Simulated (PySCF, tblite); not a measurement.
# C₄H₉F₃GeO: geometry, infrared bands and NMR shifts

Wanted: the infrared bands and NMR shifts of C₄H₉F₃GeO (`CC(C)[O][GeH2][C](F)(F)F`), by calculation.

Computed with tblite 0.8.0 and PySCF 2.14.0, with density-fitted response routines of our own, on a single molecule in the gas phase. Atoms count from 0, in the outputs and in this text.

## 1. Starting geometry

18 atoms, charge 0, multiplicity 1; geometry from: force field or distance geometry start.

Bonds of the start (Å): C0–C1 1.51, C1–C2 1.53, C1–O3 1.41, O3–Ge4 1.82, Ge4–C5 1.94, C5–F6 1.39, C5–F7 1.39, C5–F8 1.38, C0–H9 1.10, C0–H10 1.12, C0–H11 1.12, C1–H12 1.13, C2–H13 1.12, C2–H14 1.12, C2–H15 1.10, Ge4–H16 1.54, Ge4–H17 1.56.

## 2. Optimising the geometry with GFN2-xTB

Job settings and geometry (Å):

```
{"job": {"kind": "relax", "xc": "GFN2-xTB", "basis": "xTB"}, "charge": 0, "multiplicity": 1}
C     -1.639000     1.450900    -0.000000
C     -0.905700     0.150600     0.251400
C     -1.887700    -1.017500     0.369700
O     -0.013400    -0.072500    -0.822200
Ge     1.461300    -0.941700    -0.217000
C      2.789300     0.365600     0.322300
F      3.097300     1.194000    -0.745100
F      3.943900    -0.284400     0.743300
F      2.300700     1.121500     1.367500
H     -0.925900     2.290900    -0.060900
H     -2.216100     1.395400    -0.955900
H     -2.359200     1.664600     0.831900
H     -0.385600     0.270700     1.250500
H     -2.448800    -1.136700    -0.590600
H     -2.624800    -0.817800     1.189400
H     -1.364000    -1.959300     0.599300
H      1.127600    -1.862400     0.976800
H      2.041300    -1.805800    -1.375500
```

Run with:

```console
OMP_NUM_THREADS=1 python probes_run.py task.json out
```

This one command runs all jobs of the session in turn.

The program printed:

```text
step      E/eV     max force
  0    -907.56452    2.288
  1    -907.83560    1.141
  2    -907.94765    0.971
  3    -907.97853    0.456
  4    -907.99246    0.298
  5    -907.99703    0.255
  6    -908.00687    0.329
  7    -908.01513    0.268
  8    -908.02321    0.208
  9    -908.02832    0.198
 10    -908.03300    0.205
 11    -908.03868    0.245
 12    -908.04718    0.275
 13    -908.05755    0.228
 14    -908.06664    0.237
 15    -908.07227    0.172
 16    -908.07578    0.126
 17    -908.07860    0.117
 18    -908.08141    0.118
 19    -908.08430    0.146
 20    -908.08698    0.131
 21    -908.08928    0.099
 22    -908.09149    0.123
 23    -908.09377    0.117
 24    -908.09588    0.106
 25    -908.09765    0.113
 26    -908.09922    0.112
 27    -908.10083    0.122
 28    -908.10251    0.125
 29    -908.10399    0.105
 30    -908.10506    0.071
 31    -908.10589    0.083
 32    -908.10673    0.099
 33    -908.10760    0.111
 34    -908.10837    0.079
 35    -908.10904    0.074
 36    -908.10977    0.074
 37    -908.11071    0.111
 38    -908.11179    0.110
 39    -908.11270    0.063
 40    -908.11336    0.061
 41    -908.11393    0.083
 42    -908.11457    0.110
 43    -908.11520    0.091
 44    -908.11567    0.043
 45    -908.11599    0.038
 46    -908.11626    0.055
 47    -908.11656    0.057
 48    -908.11684    0.036
 49    -908.11708    0.035
 50    -908.11731    0.047
 51    -908.11761    0.070
 52    -908.11803    0.074
 53    -908.11854    0.060
 54    -908.11908    0.062
 55    -908.11962    0.050
 56    -908.12018    0.068
 57    -908.12075    0.055
 58    -908.12129    0.044
 59    -908.12170    0.049
 60    -908.12214    0.054
 61    -908.12259    0.051
 62    -908.12300    0.048
 63    -908.12332    0.042
 64    -908.12363    0.048
 65    -908.12406    0.074
 66    -908.12464    0.086
 67    -908.12527    0.074
 68    -908.12578    0.048
 69    -908.12610    0.035
 70    -908.12634    0.037
 71    -908.12658    0.039
 72    -908.12685    0.042
 73    -908.12713    0.037
 74    -908.12742    0.041
 75    -908.12773    0.044
 76    -908.12808    0.050
 77    -908.12852    0.056
 78    -908.12906    0.062
 79    -908.12964    0.063
 80    -908.13023    0.053
 81    -908.13076    0.052
 82    -908.13121    0.051
 83    -908.13155    0.049
 84    -908.13179    0.045
 85    -908.13196    0.033
 86    -908.13211    0.028
 87    -908.13227    0.033
 88    -908.13244    0.032
 89    -908.13261    0.032
 90    -908.13277    0.036
 91    -908.13291    0.034
 92    -908.13305    0.035
 93    -908.13321    0.034
 94    -908.13342    0.034
 95    -908.13365    0.037
 96    -908.13384    0.035
 97    -908.13397    0.027
 98    -908.13406    0.022
 99    -908.13419    0.022
100    -908.13437    0.029
101    -908.13455    0.027
102    -908.13466    0.026
103    -908.13472    0.024
104    -908.13478    0.018
105    -908.13486    0.019
106    -908.13493    0.021
107    -908.13499    0.022
108    -908.13504    0.018
109    -908.13510    0.015
110    -908.13515    0.015
111    -908.13518    0.013
112    -908.13520    0.014
113    -908.13523    0.013
114    -908.13527    0.017
115    -908.13533    0.024
116    -908.13541    0.025
117    -908.13546    0.018
118    -908.13550    0.012
119    -908.13552    0.011
120    -908.13554    0.012
121    -908.13557    0.012
122    -908.13559    0.012
123    -908.13562    0.013
124    -908.13568    0.017
125    -908.13578    0.026
126    -908.13592    0.036
127    -908.13610    0.043
128    -908.13634    0.049
129    -908.13662    0.051
130    -908.13701    0.044
131    -908.13732    0.063
132    -908.13768    0.057
133    -908.13796    0.063
134    -908.13869    0.087
135    -908.13921    0.049
136    -908.13978    0.090
137    -908.14017    0.044
138    -908.14050    0.043
139    -908.14113    0.080
140    -908.14156    0.054
141    -908.14195    0.077
142    -908.14231    0.036
143    -908.14250    0.046
144    -908.14265    0.034
145    -908.14275    0.044
146    -908.14285    0.033
147    -908.14296    0.041
148    -908.14314    0.044
149    -908.14336    0.092
150    -908.14385    0.054
151    -908.14437    0.119
152    -908.14455    0.085
153    -908.14495    0.048
154    -908.14511    0.060
155    -908.14543    0.064
156    -908.14584    0.057
157    -908.14618    0.033
158    -908.14312    0.351
159    -908.14640    0.022
160    -908.14652    0.017
161    -908.14625    0.166
162    -908.14679    0.014
163    -908.14691    0.015
164    -908.14679    0.123
165    -908.14709    0.016
166    -908.14717    0.019
167    -908.14730    0.063
168    -908.14741    0.023
169    -908.14750    0.017
170    -908.14766    0.022
171    -908.14777    0.031
172    -908.14792    0.023
173    -908.14811    0.030
174    -908.14832    0.040
175    -908.14837    0.045
176    -908.14856    0.027
177    -908.14870    0.022
178    -908.14886    0.025
179    -908.14905    0.034
180    -908.14933    0.047
181    -908.14972    0.038
182    -908.15008    0.055
183    -908.15014    0.063
184    -908.15028    0.051
185    -908.15043    0.032
186    -908.15050    0.020
187    -908.15067    0.020
188    -908.15074    0.022
189    -908.15094    0.024
190    -908.15108    0.025
191    -908.15124    0.035
192    -908.15139    0.048
193    -908.15162    0.043
194    -908.15199    0.067
195    -908.15236    0.043
196    -908.15284    0.082
197    -908.15378    0.108
198    -908.15496    0.085
199    -908.14853    0.459
200    -908.15584    0.098
201    -908.15630    0.054
202    -908.15713    0.046
203    -908.15510    0.283
204    -908.15798    0.036
205    -908.15845    0.042
206    -908.15643    0.311
207    -908.15968    0.044
208    -908.16043    0.046
209    -908.15888    0.295
210    -908.16220    0.043
211    -908.16322    0.044
212    -908.16199    0.306
213    -908.16552    0.052
214    -908.16666    0.059
215    -908.16548    0.261
216    -908.16907    0.044
217    -908.17020    0.054
218    -908.16933    0.229
219    -908.17262    0.044
220    -908.17356    0.047
221    -908.17295    0.170
222    -908.17534    0.046
223    -908.17587    0.039
224    -908.17654    0.051
225    -908.17698    0.033
226    -908.17732    0.037
227    -908.17758    0.043
228    -908.17774    0.033
229    -908.17787    0.036
230    -908.17803    0.025
231    -908.17816    0.025
232    -908.17839    0.027
233    -908.17862    0.027
234    -908.17879    0.030
235    -908.17891    0.032
236    -908.17901    0.025
237    -908.17910    0.021
238    -908.17916    0.019
239    -908.17923    0.015
240    -908.17930    0.015
241    -908.17938    0.016
242    -908.17943    0.015
243    -908.17948    0.014
244    -908.17954    0.012
245    -908.17959    0.012
246    -908.17962    0.012
247    -908.17964    0.012
248    -908.17966    0.014
249    -908.17968    0.015
250    -908.17972    0.015
251    -908.17976    0.019
252    -908.17981    0.022
253    -908.17984    0.021
254    -908.17988    0.018
255    -908.17991    0.013
256    -908.17994    0.010
```

Relaxation path: (not every step is listed)

```csv
step,energy from step 0 (eV),largest force (eV/Å)
0,0.0000,2.2880
1,-0.2711,1.1408
2,-0.3831,0.9712
3,-0.4140,0.4565
4,-0.4279,0.2984
5,-0.4325,0.2549
6,-0.4424,0.3286
7,-0.4506,0.2678
8,-0.4587,0.2084
32,-0.5422,0.0991
56,-0.5557,0.0683
80,-0.5657,0.0530
104,-0.5703,0.0176
128,-0.5718,0.0488
152,-0.5800,0.0846
176,-0.5840,0.0273
200,-0.5913,0.0984
224,-0.6120,0.0506
248,-0.6151,0.0137
251,-0.6152,0.0187
252,-0.6153,0.0223
253,-0.6153,0.0211
254,-0.6154,0.0184
255,-0.6154,0.0130
256,-0.6154,0.0103
```

Close pairs (by a distance rule), those that changed most:

```csv
bond,before (Å),after (Å),change (Å)
Ge4–C5,1.940,2.037,+0.097
O3–Ge4,1.816,1.721,-0.094
Ge4–H17,1.557,1.492,-0.065
C5–F7,1.390,1.343,-0.048
C5–F6,1.386,1.347,-0.039
C1–H12,1.133,1.098,-0.035
C0–H11,1.121,1.086,-0.035
C2–H14,1.120,1.086,-0.034
```

The next job starts from the end point, and lists it.

## 3. Harmonic vibrations with GFN2-xTB

Job settings and geometry (Å):

```
{"job": {"kind": "ir", "xc": "GFN2-xTB", "basis": "xTB"}, "charge": 0, "multiplicity": 1}
C     -2.007975     1.221781    -0.728023
C     -0.878590     0.626868     0.104435
C     -1.367864    -0.524159     0.971516
O      0.132855     0.205986    -0.810881
Ge     1.442373    -0.895987    -0.626967
C      2.593955    -0.288918     0.939160
F      2.065213     0.767576     1.586691
F      3.832566     0.075758     0.570909
F      2.734523    -1.257904     1.863962
H     -1.615550     2.003347    -1.372530
H     -2.454619     0.450119    -1.349991
H     -2.769036     1.645433    -0.079372
H     -0.450788     1.407423     0.747100
H     -1.744800    -1.327269     0.340416
H     -2.161546    -0.184918     1.631208
H     -0.546415    -0.907693     1.579930
H      1.020874    -2.314294    -0.316164
H      2.166065    -0.696832    -1.916375
```

The program printed:

```text
mode    cm-1     km/mol
  1     -14.4      0.08
  2      34.3      0.13
  3      54.1      2.68
  4     117.3      7.58
  5     146.6      3.25
  6     175.7      0.01
  7     191.8      0.08
  8     220.1      1.83
  9     257.0      0.99
 10     283.4     52.95
 11     301.6      9.89
 12     389.4      2.44
 13     440.5     34.38
 14     457.0      4.97
 15     463.8      4.80
 16     508.5     61.10
 17     570.9     50.99
 18     624.0     27.24
 19     634.3      9.53
 20     673.6    227.28
 21     759.4    167.41
 22     880.0     22.52
 23     942.1      3.52
 24     968.6      3.00
 25     973.1     37.28
 26    1021.3    223.38
 27    1032.1    211.35
 28    1102.9     99.07
 29    1135.4    102.01
 30    1155.9     30.76
 31    1168.3     20.20
 32    1310.3     14.04
 33    1319.0      7.41
 34    1389.9     13.50
 35    1402.7      7.65
 36    1470.2      2.37
 37    1473.0      1.29
 38    1479.6      5.95
 39    1492.2      5.39
 40    1896.5    262.09
 41    2062.7    308.14
 42    2886.3     38.76
 43    2977.3     42.01
 44    3019.2     19.77
 45    3042.7     27.16
 46    3047.0      1.91
 47    3051.6     34.57
 48    3054.0     27.79
```

The strongest bands and the atoms that carry them (share of the mass-weighted mode):

```csv
cm⁻¹,km/mol,atoms
674,227.3,"H16 52 %, H17 40 %"
759,167.4,"H16 49 %, H17 48 %"
1021,223.4,"C5 70 %, F6 15 %, F8 14 %"
1032,211.3,"C5 70 %, F7 17 %"
1103,99.1,"C5 64 %, F7 13 %"
1135,102.0,"C1 33 %, H12 10 %, H14 10 %"
1896,262.1,H16 95 %
2063,308.1,H17 95 %
```

## 4. Shielding tensors: PBE0/pcSseg-1

Same as in step 3 but for these lines:

```diff
@@ -1,2 +1,2 @@
-{"job": {"kind": "ir", "xc": "GFN2-xTB", "basis": "xTB"}, "charge": 0, "multiplicity": 1}
+{"job": {"kind": "nmr", "xc": "PBE0", "basis": "pcSseg-1"}, "charge": 0, "multiplicity": 1}
 C     -2.007975     1.221781    -0.728023
```

Level: GIAO PBE0/pcSseg-1 NMR shielding, non-relativistic, gas phase.

The program printed:

```text
coarse grid: 71464 points
cycle   1  E = -2608.2723176086  dE =  4.824e-01  |g| = 1.388e+00  |ddm| = 3.738e+00
cycle   2  E = -2607.7686728517  dE =  5.036e-01  |g| = 2.169e+00  |ddm| = 2.144e+00
cycle   3  E = -2608.5092146062  dE = -7.405e-01  |g| = 3.289e-01  |ddm| = 1.683e+00
cycle   4  E = -2608.5265582693  dE = -1.734e-02  |g| = 1.116e-01  |ddm| = 3.038e-01
cycle   5  E = -2608.5284105521  dE = -1.852e-03  |g| = 2.999e-02  |ddm| = 9.216e-02
cycle   6  E = -2608.5285470561  dE = -1.365e-04  |g| = 7.096e-03  |ddm| = 1.876e-02
cycle   7  E = -2608.5285541235  dE = -7.067e-06  |g| = 9.461e-04  |ddm| = 4.913e-03
final grid: 152240 points
cycle   8  E = -2608.5284237015  dE = -2.636e-07  |g| = 1.042e-03  |ddm| = 3.592e-03
cycle   9  E = -2608.5284235723  dE =  1.292e-07  |g| = 1.436e-03  |ddm| = 1.915e-03
cycle  10  E = -2608.5284238671  dE = -2.948e-07  |g| = 1.846e-04  |ddm| = 1.039e-03
cycle  11  E = -2608.5284238729  dE = -5.829e-09  |g| = 4.151e-05  |ddm| = 1.539e-04
cycle  12  E = -2608.5284238732  dE = -2.415e-10  |g| = 6.389e-06  |ddm| = 3.555e-05
converged SCF energy = -2608.5284238732

GIAO shielding tensors (ppm)
atom      isotropic    diamagn.    paramagn.     s11        s22        s33       span
  0 C      159.151     247.758     -88.608    140.761    150.128    186.563     45.802
  1 C      114.061     241.891    -127.830     84.848     98.595    158.742     73.894
  2 C      159.602     252.381     -92.779    147.356    149.283    182.165     34.809
  3 O      274.710     405.312    -130.602    237.098    275.675    311.356     74.258
  4 Ge    1389.863    2756.508   -1366.645   1304.321   1349.849   1515.419    211.097
  5 C       47.372     251.916    -204.544     41.512     45.365     55.239     13.727
  6 F      238.993     479.087    -240.094    142.124    241.175    333.680    191.556
  7 F      240.605     471.375    -230.769    148.898    240.988    331.930    183.032
  8 F      239.040     474.068    -235.029    143.917    242.497    330.705    186.788
  9 H       29.988      29.786       0.202     25.781     28.068     36.115     10.334
 10 H       30.554      30.193       0.362     27.450     29.038     35.176      7.726
 11 H       30.749      29.224       1.525     26.518     28.168     37.560     11.042
 12 H       27.120      32.291      -5.172     22.883     27.735     30.741      7.857
 13 H       30.560      32.149      -1.588     27.819     28.969     34.893      7.075
 14 H       30.428      30.721      -0.293     26.114     28.123     37.047     10.932
 15 H       30.108      33.083      -2.975     25.304     30.631     34.389      9.084
 16 H       26.273      29.096      -2.823     20.054     22.210     36.555     16.501
 17 H       26.797      28.715      -1.918     19.808     22.107     38.476     18.668
```

Wall time 60 s (1 thread of Arm Neoverse V1, shared host); peak memory 1.1 GiB.

The references, computed at this level on geometries of the same kind, shield at (ppm): ¹H TMS 31.72, ¹³C TMS 186.9, ¹⁹F CFCl3 170.9, ¹⁷O H2O 336.1, ⁷³Ge GeMe4 1331. Their shielding less the atom's gives the shift. The references are single molecules in the gas phase, so shifts against H2O, NH3, PH3, H3PO4 or CFCl3 are not on the usual liquid scales and can be off by tens of ppm. Atoms listed in one row are averaged.

```csv
atoms,environment,σ (ppm),δ (ppm)
C5,CF3 carbon,47.4,139.6
C1,sp3 CH bonded to O,114.1,72.9
"C0, C2",methyl carbon,159.4,27.5
"H16, H17","hydrogen on a germanium bonded to C, O",26.53,5.18
H12,hydrogen on an sp3 CH bonded to O,27.12,4.60
"H9, H10, H11, H13, H14, H15",hydrogen on a methyl carbon,30.40,1.32
O3,"oxygen bonded to C, Ge",274.7,61.4
Ge4,"germanium bonded to C, O, 2 H",1390,-59
"F6, F7, F8",fluorine of a CF3 group,239.5,-68.6
```

The run also stored atomic charges by several schemes (e):

```csv
atoms,Mulliken,IAO,Hirshfeld,ESP fit
"C0, C2",-0.26,-0.43,-0.13,-0.58
C1,0.01,0.11,0.05,0.65
O3,-0.73,-0.62,-0.23,-0.50
Ge4,0.69,0.84,0.41,0.41
C5,0.52,0.56,0.17,0.31
"F6, F7, F8",-0.27,-0.28,-0.11,-0.16
```

Mayer bond orders: C0–C1 1.04, C1–C2 1.04, C1–O3 0.84, O3–Ge4 0.88, Ge4–C5 0.76, C5–F6 0.96, C5–F7 0.97, C5–F8 0.96.

Orbitals, density, ELF and potential are computed afterwards from the orbital file.

Frontier orbitals at PBE0/pcSseg-1, with the share of their density that lies nearest to each atom:

```csv
orbital,energy (eV),lies on
HOMO,-8.05,O3 50 %; H12 12 %; C5 8 %
LUMO,0.22,"Ge4 23 %; H16, H17 about 16 % each; O3 11 %"
```

ELF in a plane through or near 5 of the atoms.

Values, 10 rows by 14 columns:
```
0.00 0.00 0.00 0.00 0.00 0.00 0.00 0.00 0.00 0.00 0.00 0.00 0.00 0.00
0.00 0.00 0.00 0.00 0.00 0.00 0.00 0.00 0.00 0.00 0.00 0.00 0.00 0.00
0.00 0.00 0.00 0.00 0.03 0.08 0.01 0.06 0.00 0.84 0.43 0.00 0.00 0.00
0.00 0.00 0.24 0.46 0.02 0.09 0.39 0.79 0.03 0.96 0.73 0.04 0.00 0.00
0.00 0.01 0.69 0.76 0.46 0.33 0.52 0.73 0.50 0.30 0.64 0.31 0.01 0.00
0.00 0.00 0.06 0.23 0.14 0.39 0.04 0.40 0.23 0.45 0.96 0.86 0.01 0.00
0.00 0.00 0.47 0.78 0.77 0.01 0.12 0.61 0.59 0.64 0.01 0.01 0.00 0.00
0.00 0.00 0.07 0.40 0.44 0.00 0.76 0.80 0.82 1.00 0.23 0.00 0.00 0.00
0.00 0.00 0.00 0.00 0.00 0.00 0.00 0.02 0.07 0.24 0.00 0.00 0.00 0.00
0.00 0.00 0.00 0.00 0.00 0.00 0.00 0.00 0.00 0.00 0.00 0.00 0.00 0.00
```
The map spans 12.5 Å across and 9.4 Å up, centred on the molecule. Atoms in the plane (x, y in Å): C0 (2.4, 0.7), C1 (1.0, 0.1), C5 (-2.7, -0.1), F8 (-3.2, -1.2), H14 (1.8, -1.9).

On the surface of density 0.002 e/bohr³ the electrostatic potential runs from -1.02 V near O3 to 1.46 V near H16.

## 5. Summary of results

| quantity | value |
| --- | --- |
| strongest single infrared mode (GFN2-xTB) | 2063 cm⁻¹, 308 km/mol |
| zero-point energy (GFN2-xTB) | 77.3 kcal/mol |
| ¹³C shifts against TMS (PBE0/pcSseg-1, means over atoms taken as alike) | 139.6, 72.9, 27.5 ppm |
| ¹H shifts against TMS (PBE0/pcSseg-1, means over atoms taken as alike) | 5.18, 4.60, 1.32 ppm |
| ¹⁷O shifts against H2O (PBE0/pcSseg-1) | 61.4 ppm |
| ⁷³Ge shifts against GeMe4 (PBE0/pcSseg-1) | -59 ppm |
| ¹⁹F shifts against CFCl3 (PBE0/pcSseg-1, means over atoms taken as alike) | -68.6 ppm |
| surface potential, least and greatest | -1.02 V and 1.46 V |

**Reading.** Relaxing lowered the energy by 0.615 eV in 256 steps; the close pair that moved most is Ge4–C5, from 1.940 to 2.037 Å. The lowest mode is slightly imaginary (14i cm⁻¹), a soft motion within the noise of the Hessian, so the minimum is not strictly shown. The strongest single mode, at 2063 cm⁻¹, moves mainly H17. Unscaled tight-binding wavenumbers are off by several per cent, some by more. Its intensities can rank the bands wrongly. At PBE0/pcSseg-1: Shielding is most anisotropic at Ge4 (span 211 ppm, paramagnetic term -1367 ppm). Spin-orbit coupling is left out, which matters for shieldings and couplings at and beside the heavy atoms.
